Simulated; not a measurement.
# An O vacancy in alpha-quartz SiO2, 71 atoms, charge +2, part 3 of 4

PAW. Earlier steps stand in the parts before.

## 4. Nudged elastic band for the jump

Contents of in.yaml:

```yaml
crystal:
  lattice:
    - [9.901639, 0.000000, 0.000000]
    - [-4.950819, 8.575071, 0.000000]
    - [0.000000, 0.000000, 10.885880]
  atoms:
    - { symbol: Si, position: [0.246004, 0.010721, 0.161390] }
    - { symbol: Si, position: [0.234110, 0.986805, 0.673041] }
    - { symbol: Si, position: [0.242379, 0.514415, 0.164337] }
    - { symbol: Si, position: [0.213105, 0.498709, 0.683409] }
    - { symbol: Si, position: [0.730080, 0.003679, 0.172528] }
    - { symbol: Si, position: [0.732034, 0.991646, 0.667420] }
    - { symbol: Si, position: [0.756528, 0.520462, 0.159112] }
    - { symbol: Si, position: [0.730995, 0.490815, 0.660600] }
    - { symbol: Si, position: [0.009104, 0.244193, 0.327725] }
    - { symbol: Si, position: [0.988090, 0.221567, 0.845635] }
    - { symbol: Si, position: [0.015240, 0.748631, 0.335462] }
    - { symbol: Si, position: [0.986939, 0.728796, 0.833756] }
    - { symbol: Si, position: [0.581394, 0.196180, 0.251531] }
    - { symbol: Si, position: [0.494696, 0.235554, 0.833506] }
    - { symbol: Si, position: [0.503569, 0.737487, 0.339246] }
    - { symbol: Si, position: [0.490538, 0.735689, 0.833942] }
    - { symbol: Si, position: [0.267559, 0.274426, 0.001182] }
    - { symbol: Si, position: [0.198331, 0.244282, 0.523369] }
    - { symbol: Si, position: [0.254685, 0.766941, 0.995228] }
    - { symbol: Si, position: [0.264561, 0.759065, 0.506109] }
    - { symbol: Si, position: [0.761912, 0.276326, 0.002845] }
    - { symbol: Si, position: [0.775349, 0.258990, 0.499402] }
    - { symbol: Si, position: [0.755508, 0.770008, 0.998035] }
    - { symbol: Si, position: [0.768939, 0.761672, 0.499175] }
    - { symbol: O, position: [0.226468, 0.155993, 0.116869] }
    - { symbol: O, position: [0.205773, 0.120825, 0.605731] }
    - { symbol: O, position: [0.211131, 0.648604, 0.110903] }
    - { symbol: O, position: [0.187245, 0.626740, 0.613366] }
    - { symbol: O, position: [0.687231, 0.153719, 0.135333] }
    - { symbol: O, position: [0.707741, 0.126775, 0.604691] }
    - { symbol: O, position: [0.708664, 0.644215, 0.109411] }
    - { symbol: O, position: [0.698410, 0.619999, 0.597861] }
    - { symbol: O, position: [0.400559, 0.069054, 0.249249] }
    - { symbol: O, position: [0.359388, 0.069054, 0.781560] }
    - { symbol: O, position: [0.377991, 0.581937, 0.268069] }
    - { symbol: O, position: [0.353642, 0.570583, 0.780385] }
    - { symbol: O, position: [0.877115, 0.086231, 0.263550] }
    - { symbol: O, position: [0.860579, 0.064424, 0.777293] }
    - { symbol: O, position: [0.886741, 0.592754, 0.264909] }
    - { symbol: O, position: [0.855032, 0.567031, 0.772255] }
    - { symbol: O, position: [0.427325, 0.306339, 0.934702] }
    - { symbol: O, position: [0.426065, 0.775826, 0.455372] }
    - { symbol: O, position: [0.419012, 0.802372, 0.935382] }
    - { symbol: O, position: [0.945114, 0.287653, 0.450936] }
    - { symbol: O, position: [0.907681, 0.259491, 0.962041] }
    - { symbol: O, position: [0.935120, 0.794820, 0.445126] }
    - { symbol: O, position: [0.916180, 0.797196, 0.936272] }
    - { symbol: O, position: [0.143156, 0.206537, 0.385277] }
    - { symbol: O, position: [0.127723, 0.199654, 0.899667] }
    - { symbol: O, position: [0.143893, 0.711223, 0.392557] }
    - { symbol: O, position: [0.115726, 0.693027, 0.894078] }
    - { symbol: O, position: [0.661709, 0.196502, 0.378657] }
    - { symbol: O, position: [0.624775, 0.206775, 0.903227] }
    - { symbol: O, position: [0.645522, 0.714709, 0.386488] }
    - { symbol: O, position: [0.619893, 0.703215, 0.895731] }
    - { symbol: O, position: [0.081715, 0.382438, 0.229554] }
    - { symbol: O, position: [0.054045, 0.363394, 0.745297] }
    - { symbol: O, position: [0.094178, 0.892998, 0.239555] }
    - { symbol: O, position: [0.067017, 0.858804, 0.725560] }
    - { symbol: O, position: [0.604880, 0.363320, 0.213067] }
    - { symbol: O, position: [0.569136, 0.352330, 0.717636] }
    - { symbol: O, position: [0.572335, 0.884892, 0.242476] }
    - { symbol: O, position: [0.566544, 0.859816, 0.722350] }
    - { symbol: O, position: [0.289693, 0.437628, 0.053008] }
    - { symbol: O, position: [0.263381, 0.413397, 0.574171] }
    - { symbol: O, position: [0.274295, 0.930779, 0.042404] }
    - { symbol: O, position: [0.300781, 0.923762, 0.566240] }
    - { symbol: O, position: [0.816333, 0.450592, 0.048234] }
    - { symbol: O, position: [0.792091, 0.418193, 0.553486] }
    - { symbol: O, position: [0.770631, 0.931712, 0.055417] }
    - { symbol: O, position: [0.799110, 0.922308, 0.563901] }
  symmetry: { detect: false }
kpoints:
  mp_grid: { grid: [1, 1, 1], shift: [0.25, 0.25, 0.25] }
hamiltonian:
  xc: pbesol
total_charge: 2
scf:
  occupations: { method: fermi_dirac, width: 0.01 }
neb:
  images: 5
  f_tol: 0.06
  max_iterations: 90
  relax_end_points: true
  final_atoms:
    - { symbol: Si, position: [0.246004, 0.010721, 0.161390] }
    - { symbol: Si, position: [0.234110, 0.986805, 0.673041] }
    - { symbol: Si, position: [0.242379, 0.514415, 0.164337] }
    - { symbol: Si, position: [0.213105, 0.498709, 0.683409] }
    - { symbol: Si, position: [0.730080, 0.003679, 0.172528] }
    - { symbol: Si, position: [0.732034, 0.991646, 0.667420] }
    - { symbol: Si, position: [0.756528, 0.520462, 0.159112] }
    - { symbol: Si, position: [0.730995, 0.490815, 0.660600] }
    - { symbol: Si, position: [0.009104, 0.244193, 0.327725] }
    - { symbol: Si, position: [0.988090, 0.221567, 0.845635] }
    - { symbol: Si, position: [0.015240, 0.748631, 0.335462] }
    - { symbol: Si, position: [0.986939, 0.728796, 0.833756] }
    - { symbol: Si, position: [0.581394, 0.196180, 0.251531] }
    - { symbol: Si, position: [0.494696, 0.235554, 0.833506] }
    - { symbol: Si, position: [0.503569, 0.737487, 0.339246] }
    - { symbol: Si, position: [0.490538, 0.735689, 0.833942] }
    - { symbol: Si, position: [0.267559, 0.274426, 0.001182] }
    - { symbol: Si, position: [0.198331, 0.244282, 0.523369] }
    - { symbol: Si, position: [0.254685, 0.766941, 0.995228] }
    - { symbol: Si, position: [0.264561, 0.759065, 0.506109] }
    - { symbol: Si, position: [0.761912, 0.276326, 0.002845] }
    - { symbol: Si, position: [0.775349, 0.258990, 0.499402] }
    - { symbol: Si, position: [0.755508, 0.770008, 0.998035] }
    - { symbol: Si, position: [0.768939, 0.761672, 0.499175] }
    - { symbol: O, position: [0.226468, 0.155993, 0.116869] }
    - { symbol: O, position: [0.205773, 0.120825, 0.605731] }
    - { symbol: O, position: [0.211131, 0.648604, 0.110903] }
    - { symbol: O, position: [0.187245, 0.626740, 0.613366] }
    - { symbol: O, position: [0.687231, 0.153719, 0.135333] }
    - { symbol: O, position: [0.707741, 0.126775, 0.604691] }
    - { symbol: O, position: [0.708664, 0.644215, 0.109411] }
    - { symbol: O, position: [0.698410, 0.619999, 0.597861] }
    - { symbol: O, position: [0.400559, 0.069054, 0.249249] }
    - { symbol: O, position: [0.359388, 0.069054, 0.781560] }
    - { symbol: O, position: [0.377991, 0.581937, 0.268069] }
    - { symbol: O, position: [0.353642, 0.570583, 0.780385] }
    - { symbol: O, position: [0.877115, 0.086231, 0.263550] }
    - { symbol: O, position: [0.860579, 0.064424, 0.777293] }
    - { symbol: O, position: [0.886741, 0.592754, 0.264909] }
    - { symbol: O, position: [0.855032, 0.567031, 0.772255] }
    - { symbol: O, position: [0.427325, 0.306339, 0.934702] }
    - { symbol: O, position: [0.426065, 0.775826, 0.455372] }
    - { symbol: O, position: [0.419012, 0.802372, 0.935382] }
    - { symbol: O, position: [0.945114, 0.287653, 0.450936] }
    - { symbol: O, position: [0.907681, 0.259491, 0.962041] }
    - { symbol: O, position: [0.935120, 0.794820, 0.445126] }
    - { symbol: O, position: [0.916180, 0.797196, 0.936272] }
    - { symbol: O, position: [0.143156, 0.206537, 0.385277] }
    - { symbol: O, position: [0.127723, 0.199654, 0.899667] }
    - { symbol: O, position: [0.143893, 0.711223, 0.392557] }
    - { symbol: O, position: [0.115726, 0.693027, 0.894078] }
    - { symbol: O, position: [0.426880, 0.293670, 0.440390] }
    - { symbol: O, position: [0.624775, 0.206775, 0.903227] }
    - { symbol: O, position: [0.645522, 0.714709, 0.386488] }
    - { symbol: O, position: [0.619893, 0.703215, 0.895731] }
    - { symbol: O, position: [0.081715, 0.382438, 0.229554] }
    - { symbol: O, position: [0.054045, 0.363394, 0.745297] }
    - { symbol: O, position: [0.094178, 0.892998, 0.239555] }
    - { symbol: O, position: [0.067017, 0.858804, 0.725560] }
    - { symbol: O, position: [0.604880, 0.363320, 0.213067] }
    - { symbol: O, position: [0.569136, 0.352330, 0.717636] }
    - { symbol: O, position: [0.572335, 0.884892, 0.242476] }
    - { symbol: O, position: [0.566544, 0.859816, 0.722350] }
    - { symbol: O, position: [0.289693, 0.437628, 0.053008] }
    - { symbol: O, position: [0.263381, 0.413397, 0.574171] }
    - { symbol: O, position: [0.274295, 0.930779, 0.042404] }
    - { symbol: O, position: [0.300781, 0.923762, 0.566240] }
    - { symbol: O, position: [0.816333, 0.450592, 0.048234] }
    - { symbol: O, position: [0.792091, 0.418193, 0.553486] }
    - { symbol: O, position: [0.770631, 0.931712, 0.055417] }
    - { symbol: O, position: [0.799110, 0.922308, 0.563901] }
```

On the command line:

```
$ dft run in.yaml --threads 4 --pin off --max-ram 38950MiB --runs-dir r --events-out ev --progress --plain --backend cuda --devices 0, --max-vram 37GiB
```

Standard output:

```text
Pseudopotentials: kind: paw
Functional definition: PBEsol
  exchange = pbesol_x
  correlation = pbesol_c
parallel-image band execution: 3 concurrent image workers
NEB image 0
Crystal: 71 atoms, lattice volume = 924.290 Å³
Basis set: ecut = 420 eV, 18049 PW (Γ), exchange–correlation on 144×144×150 points (8 copies of the dense FFT grid, shifted against one another)
Bands: 259, of which v1, the nominal top of the filled ones, is band 188 counted from 1 (187 counted from 0)
Symmetry: 1 space group operations
k-points: 1
Non-local potential: Si, projectors of the file, l = 0: 2, l = 1: 2, l = 2: 2
Non-local potential: O, projectors of the file, l = 0: 2, l = 1: 2, l = 2: 1
PAW form: soft (Blöchl's): semilocal exchange-correlation on the pseudo side does not see the compensation charge
PAW frozen core: Si, regenerated for the run's functional, and the local potential with it (the file was generated under x = pbe(κ = 0.804, μ = 0.2195149727645171), c = pbe(β = 0.06672455060314922))
PAW frozen core: O, regenerated for the run's functional, and the local potential with it (the file was generated under x = pbe(κ = 0.804, μ = 0.2195149727645171), c = pbe(β = 0.06672455060314922))
PAW one-centre angular grid: Si, 110 points (default); XC on 64 Gauss nodes
PAW one-centre angular grid: O, 110 points (default); XC on 64 Gauss nodes
Initial density: superposition of atomic densities (neutral atoms scaled as one to the charged cell's electrons: chi_scale 0, normalization atom), corrected by the library's trained network
Initial wavefunctions: pseudopotential atomic-orbital guess
Functional: x = pbesol(κ = 0.804, μ = 0.12345679012345678), c = pbesol(β = 0.046)
SCF iter   1: F=—  HF=-41363.661978 eV  |F-HF|=—  |Δ(HF+E_count)|=         —  Δρ=2.77e-3  dr2=1.31e-1  ethr=1.77e-3  ⟨swp⟩=7.0  Hψ=1248  notcnv=0  defer=36
preconditioner: auto → Resta (q_TF=auto, 2.348 Å⁻¹)  ε∞=3.1  [insulator: Δε(μ)=4.983 eV  Ē_g=16.501 eV  σ=0.010 eV  W_gap=1.00  n_scr=212 (ndim 8)  ℏωp=23.7 eV  f_vac=0.127  D(μ)=0.00/eV (n_scr^D=0)  ε∞_Penn≈3.1]
SCF iter   2: F=—  HF=-41363.650774 eV  |F-HF|=—  |Δ(HF+E_count)|=   1.12e-2  Δρ=1.30e-3  dr2=3.84e-2  ethr=3.47e-5  ⟨swp⟩=3.0  Hψ=397  notcnv=0  defer=67
[... 5 lines of SCF cycles left out ...]
SCF iter   8: F=—  HF=-41363.648703 eV  |F-HF|=—  |Δ(HF+E_count)|=   4.53e-6  Δρ=7.94e-6  dr2=4.70e-7  ethr=5.36e-10  ⟨swp⟩=2.0  Hψ=379  notcnv=0  defer=67
SCF iter   9: F=-41363.648704 eV  HF=-41363.648704 eV  |F-HF|=3.47e-8  |Δ(HF+E_count)|=   1.03e-7  Δρ=2.73e-6  dr2=6.53e-8  ethr=2.66e-11  ⟨swp⟩=3.0  Hψ=907  notcnv=0
SCF 1 converged in 9 iterations: F = -41363.648704 eV  dr2 = 6.53e-8
NSCF: frozen V_eff on 1 k-points
NEB image 6
[... 11 lines left out ...]
NSCF: frozen V_eff on 1 k-points
NEB end point (image 0): max|allowed force component| = 1.487e-2 eV/Å (the criterion of neb.relax_end_points is 1.200e-2)
NEB end point (image 6): max|allowed force component| = 4.647e0 eV/Å (the criterion of neb.relax_end_points is 1.200e-2)
NEB image 0, for its relaxation
[... 2 lines left out ...]
[... from here the SCF cycle lines were not kept, up to the last twenty ...]
[... 1 line left out ...]
NEB image 0, for its relaxation
NEB image 0
NSCF: frozen V_eff on 1 k-points
NEB end point (image 0): relaxed in 7 SCF iterations, 0.000036 eV lower, largest move of an atom 0.001 Å; not tested for a saddle point
NEB image 6, for its relaxation
[... 1 line left out ...]
NEB image 6, for its relaxation
[... 2 lines left out ...]
NEB image 6, for its relaxation
[... 2 lines left out ...]
NEB image 6, for its relaxation
[... 2 lines left out ...]
NEB image 6, for its relaxation
[... 2 lines left out ...]
NEB image 6, for its relaxation
[... 2 lines left out ...]
NEB image 6, for its relaxation
[... 2 lines left out ...]
NEB image 6, for its relaxation
[... 1 line left out ...]
NEB image 6, for its relaxation
[... 1 line left out ...]
NEB image 6, for its relaxation
[... 1 line left out ...]
NEB image 6, for its relaxation
[... 1 line left out ...]
NEB image 6, for its relaxation
[... 1 line left out ...]
NEB image 6, for its relaxation
[... 1 line left out ...]
NEB image 6, for its relaxation
[... 1 line left out ...]
NEB image 6, for its relaxation
[... 1 line left out ...]
NEB image 6, for its relaxation
[... 1 line left out ...]
NEB image 6, for its relaxation
[... 1 line left out ...]
NEB image 6, for its relaxation
[... 1 line left out ...]
NEB image 6, for its relaxation
[... 1 line left out ...]
NEB image 6, for its relaxation
[... 1 line left out ...]
NEB image 6, for its relaxation
[... 1 line left out ...]
NEB image 6, for its relaxation
[... 1 line left out ...]
NEB image 6, for its relaxation
[... 1 line left out ...]
NEB image 6
[... 1 line left out ...]
NSCF: frozen V_eff on 1 k-points
NEB end point (image 6): relaxed in 273 SCF iterations, 9.608242 eV lower, largest move of an atom 1.769 Å; not tested for a saddle point
NEB image 1
[... 1 line left out ...]
NEB image 2
[... 1 line left out ...]
NEB image 3
[... 1 line left out ...]
NEB image 4
[... 1 line left out ...]
NEB image 5
[... from here on, the SCF cycles and remarks between the steps are left out, and one step in 5 is shown ...]
NEB iter   1: max|band force component| = 9.802e0 eV/Å  barrier→ = 6.2035 eV  barrier← = 6.2158 eV  Δτ_max = 0.1586 Å  (91 SCF iters)
NEB iter   2: max|band force component| = 3.890e0 eV/Å  barrier→ = 4.5655 eV  barrier← = 4.5778 eV  Δτ_max = 0.2000 Å  (45 SCF iters)
NEB iter   5: max|band force component| = 1.086e0 eV/Å  barrier→ = 3.1571 eV  barrier← = 3.1694 eV  Δτ_max = 0.1961 Å  (43 SCF iters)
NEB iter  10: max|band force component| = 1.084e0 eV/Å  barrier→ = 2.4244 eV  barrier← = 2.4367 eV  Δτ_max = 0.0220 Å  (42 SCF iters)
NEB iter  15: max|band force component| = 2.410e0 eV/Å  barrier→ = 2.1647 eV  barrier← = 2.1769 eV  CI = image 4  Δτ_max = 0.2000 Å  (45 SCF iters)
NEB iter  20: max|band force component| = 2.516e0 eV/Å  barrier→ = 1.9382 eV  barrier← = 1.9504 eV  CI = image 3  Δτ_max = 0.1996 Å  (45 SCF iters)
NEB iter  25: max|band force component| = 2.723e0 eV/Å  barrier→ = 2.6698 eV  barrier← = 2.6820 eV  CI = image 3  Δτ_max = 0.1990 Å  (47 SCF iters)
NEB iter  30: max|band force component| = 8.471e-1 eV/Å  barrier→ = 3.5601 eV  barrier← = 3.5724 eV  CI = image 3  Δτ_max = 0.0862 Å  (41 SCF iters)
NEB iter  35: max|band force component| = 2.164e-1 eV/Å  barrier→ = 3.3194 eV  barrier← = 3.3317 eV  CI = image 3  Δτ_max = 0.0579 Å  (38 SCF iters)
NEB iter  40: max|band force component| = 9.405e-2 eV/Å  barrier→ = 3.2918 eV  barrier← = 3.3041 eV  CI = image 3  Δτ_max = 0.0144 Å  (35 SCF iters)
NEB iter  45: max|band force component| = 9.810e-2 eV/Å  barrier→ = 3.2855 eV  barrier← = 3.2978 eV  CI = image 3  Δτ_max = 0.0072 Å  (7 SCF iters)
NEB iter  46: max|band force component| = 5.382e-2 eV/Å  barrier→ = 3.2848 eV  barrier← = 3.2970 eV  CI = image 3  CI's point: of a kind that is not told: the force calls were inconclusive, a negative curvature could not be distinguished from the path's own, the only one lies far off the path, or fixed occupations may fill a level only in part  Δτ_max = 0.0000 Å  (433 SCF iters)
SCF converged after 6 iterations
Free energy (F): -41360.363985 eV
Harris-Foulkes:  -41360.363985 eV  (|F-HF|=2.32e-8)
Internal energy: -41360.363985 eV  (E = F + TS)
E sigma→0 (E₀):  -41360.363985 eV
Fermi energy:    3.901358 eV
--- Per-component energies (eV) ---
  E_band       = -1727.851430
  E_kinetic    = 9398.143531
  E_local      = -23558.014031  (includes V_loc(G=0)·N_el)
  E_nonlocal   = 2849.741155
  E_hartree    = 8449.205340
  E_xc         = -4739.932381
  E_vxc        = -5522.683457  (∫ρ·V_xc dr)
  E_paw        = -19182.667357  (= ΣΔE_a)
  E_vpaw       = -1793.572148  (= ΣTr[D̂ρ^β])
  E_aug_tail   = 0.121189  (compensation charges beyond the density's cutoff)
  E_ewald      = -14579.377417
  E_core_change = 2.415987  (= ΣΔE_core)
  E_smearing   = -0.000000  (= −TS)
  E_closure    = 0.000000  (closes the sum)
  E_deformation_potential = 23.141600  (in the stress; not in F)
  Σ components = -41360.363985   (vs F -41360.363985, Δ=0.00e0)
--- Forces (eV/Å), atoms counted from 1 ---
  atom   1  Si    -0.00373392    -0.00032394    -0.00484344
  atom   2  Si     0.00285487    -0.00722100     0.00076701
[... 10 atoms left out ...]
  atom  13  Si     0.05248273    -0.00521218     0.00919663
[... 4 atoms left out ...]
  atom  18  Si    -0.02987469    -0.00771507     0.02056591
[... 3 atoms left out ...]
  atom  22  Si    -0.03032651     0.00676713    -0.00327889
[... 3 atoms left out ...]
  atom  26  O      0.00580041     0.01230760     0.00476784
[... 6 atoms left out ...]
  atom  33  O     -0.00652599     0.01061184     0.00540421
[... 10 atoms left out ...]
  atom  44  O      0.01742151     0.00275891    -0.00164038
[... 3 atoms left out ...]
  atom  48  O      0.01637105     0.00045889    -0.01035908
[... 3 atoms left out ...]
  atom  52  O     -0.00898848    -0.00148144    -0.02922794
[... 7 atoms left out ...]
  atom  60  O     -0.01156627    -0.01511903     0.00305438
  atom  61  O     -0.00283043    -0.00252042     0.00620527
[... 3 atoms left out ...]
  atom  65  O     -0.00285690    -0.00051600     0.00161043
[... 6 atoms left out ...]
  max |Σ_I F_I| component: 8.95e-5 eV/Å
--- Band table (eV) ---
[... 1 line left out ...]
--- NEB band (7 images, 46 band iterations, 2271 SCF iterations, 280 more in tests of the images' electronic states and relaxations of end points) ---
  forward barrier  = 3.284755 eV
  backward barrier = 3.297039 eV
  lagrangian_above_aufbau_ev (what the smearing adds, to first order; not taken off the barriers): saddle image -0.000000 eV, end points -0.000000 and -0.000000 eV
  climbing image's point = of a kind that is not told: the force calls were inconclusive, a negative curvature could not be distinguished from the path's own, the only one lies far off the path, or fixed occupations may fill a level only in part (lowest curvatures found: -4.90 and 0.18 eV/Å²)
  energies are F+E_penalty+E_count in eV, relative to image 0
  image     s (Å)  Δ vs image 0  max|band force component| (eV/Å)
      0    0.0000      0.000000                                 —
      1    1.9684      0.183036                          5.382e-2
      2    3.9369      0.520181                          4.287e-2
  *   3    5.8994      3.284755                          4.581e-2
      4    6.9106      1.183827                          4.180e-2
      5    7.9189      0.278737                          3.198e-2
      6    8.9272     -0.012284                                 —
  climbing-image geometry (image 3):
  cell:  # Å, volume = 924.2902 Å³
    - [9.901639, 0.0, 0.0]
    - [-4.950819, 8.575071, 0.0]
    - [0.0, 0.0, 10.88588]
  atoms:
    - { symbol: Si, position: [0.2168779032136542, -0.006805845128771958, 0.15788025426845093] }
    - { symbol: Si, position: [0.2445776434931003, 0.9871795372105879, 0.6707601314424234] }
[... 10 atoms left out ...]
    - { symbol: Si, position: [0.48459213544992386, 0.23813541691941348, 0.31414552542831387] }
[... 4 atoms left out ...]
    - { symbol: Si, position: [0.24215851854333312, 0.25759082979744286, 0.5212177191929915] }
[... 7 atoms left out ...]
    - { symbol: O, position: [0.20930494188730214, 0.11414877972774883, 0.6008308899537124] }
[... 6 atoms left out ...]
    - { symbol: O, position: [0.34638769466431163, 0.07562279736365106, 0.27042046078821386] }
[... 14 atoms left out ...]
    - { symbol: O, position: [0.12615765275827953, 0.2240338470732264, 0.409901681063457] }
[... 3 atoms left out ...]
    - { symbol: O, position: [0.513048641137717, 0.2687235132482069, 0.4553832619704423] }
[... 7 atoms left out ...]
    - { symbol: O, position: [0.5789922876271322, 0.3591220944298284, 0.2099128433138198] }
    - { symbol: O, position: [0.5704884458642339, 0.3683446842850131, 0.7296031851031821] }
[... 3 atoms left out ...]
    - { symbol: O, position: [0.32384099391160254, 0.4280400808533576, 0.5756528510039418] }
[... 6 atoms left out; the next input holds them all, rounded ...]
```

It took 2.9 min on 1 × NVIDIA H100 80GB HBM3 with 4 threads of AMD EPYC 7R13, shared host; peak host memory 1.8 GiB.

The converged band, image by image:

```
image  path (Å)  energy (eV)  O52: x      y  z (Å)
    0      0.00        0.000   5.579  1.685  4.122
    1      1.97        0.183   5.345  1.574  4.119
    2      3.94        0.520   4.712  1.747  4.659
    3      5.90        3.285   3.750  2.304  4.957
    4      6.91        1.184   2.969  2.420  4.881
    5      7.92        0.279   2.837  2.517  4.829
    6      8.93       -0.012   2.865  2.520  4.883
```

At the highest image the nearest atoms to O52 are Si13 at 1.57 Å, Si22 at 2.64 Å, O33 at 2.70 Å, Si18 at 2.72 Å, O60 at 2.79 Å.

The barrier read from these images is 3.28 eV, at the single k point (¼, ¼, ¼) in a cell of 71 atoms; the order of the top was left open.

[end of part 3 of 4]
